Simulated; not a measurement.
This script for vertical spin-state energies of C₂H₅Al₂N, SMILES N[C]1=[C]([AlH2])[AlH]1 with the DFT code, driven from Python holds a mistake.

`spin.py`:
```python
# -*- coding: utf-8 -*-
'''Gap between spin states of C2H5Al2N at one geometry.'''

import warnings

import dft as az

config = {
    'basis_set': '6-31G*',
    'xc': 'R2SCAN0',
}


def main():
    warnings.simplefilter('ignore', az.DeckWarning)

    geometry_ang = [
        ('N', (-0.796, 1.9171, -0.3896)),
        ('C', (-0.0944, 0.7577, -0.506)),
        ('C', (0.2042, -0.5132, 0.0451)),
        ('Al', (0.023, -1.7919, 1.5079)),
        ('Al', (1.1245, -0.1774, -1.5008)),
        ('H', (-1.4907, 2.1197, 0.4042)),
        ('H', (-0.7253, 2.7038, -1.1277)),
        ('H', (0.7749, -3.1746, 1.505)),
        ('H', (-1.0681, -1.4417, 2.7322)),
        ('H', (2.1309, -0.4506, -2.6673)),
    ]
    molecule = az.Crystal.molecule()
    for symbol, xyz in geometry_ang:
        molecule = molecule.atom(symbol, xyz)

    calculation = molecule.calculation().basis(gaussian=config['basis_set']).functional(config['xc'])
    found = {}
    for unpaired in [0, 2]:
        data = calculation.spin('collinear', total=unpaired).run().report
        s = unpaired / 2
        found[unpaired] = data['total_energy']
        print(f'2S+1 = {unpaired + 1}: E = {found[unpaired]:.5f} eV, <S^2> = {abs(data["mean_field"]["state"]["spin_squared"]):.3f} (pure state {s * (s + 1):.2f})')
    lowest = min(found, key=found.get)
    for unpaired, e in found.items():
        print(f'multiplicity {unpaired + 1}: {96.485332 * (e - found[lowest]):.1f} kJ/mol above the lowest')


if __name__ == '__main__':
    main()
```

```console
$ python spin.py
Traceback (most recent call last):
  File "spin.py", line 46, in <module>
    main()
    ~~~~^^
  File "spin.py", line 38, in main
    found[unpaired] = data['total_energy']
                      ~~~~^^^^^^^^^^^^^^^^
KeyError: 'total_energy'
$ echo $?
1
```

Why does it end like this?

The fault: the report has no such key (the free energy stands under free_energy_ev). The correction:

```diff
--- before
+++ after
@@ -37,3 +37,3 @@
         s = unpaired / 2
-        found[unpaired] = data['total_energy']
+        found[unpaired] = data['free_energy_ev']
         print(f'2S+1 = {unpaired + 1}: E = {found[unpaired]:.5f} eV, <S^2> = {abs(data["mean_field"]["state"]["spin_squared"]):.3f} (pure state {s * (s + 1):.2f})')
```

With that change:

Running `python spin.py` prints:
```text
2S+1 = 1: E = -16831.07478 eV, <S^2> = 0.000 (pure state 0.00)
2S+1 = 3: E = -16828.63028 eV, <S^2> = 2.012 (pure state 2.00)
multiplicity 1: 0.0 kJ/mol above the lowest
multiplicity 3: 235.9 kJ/mol above the lowest
```

Caveats:
- Total energies depend on the basis set; only differences at equal settings carry meaning.
- The geometry is a force-field or estimated start, not a minimum of this method, and the basis set is short of its limit. All parts are taken at fixed geometry, without zero-point energy.
- The whole script took 38 s on 1 thread of Arm Neoverse V1 (shared host), peak memory 0.37 GiB.

(A comment or docstring line of the script was reworded after the run, the code is as it ran; lines on the test bed's own set-up are left out of the output.)
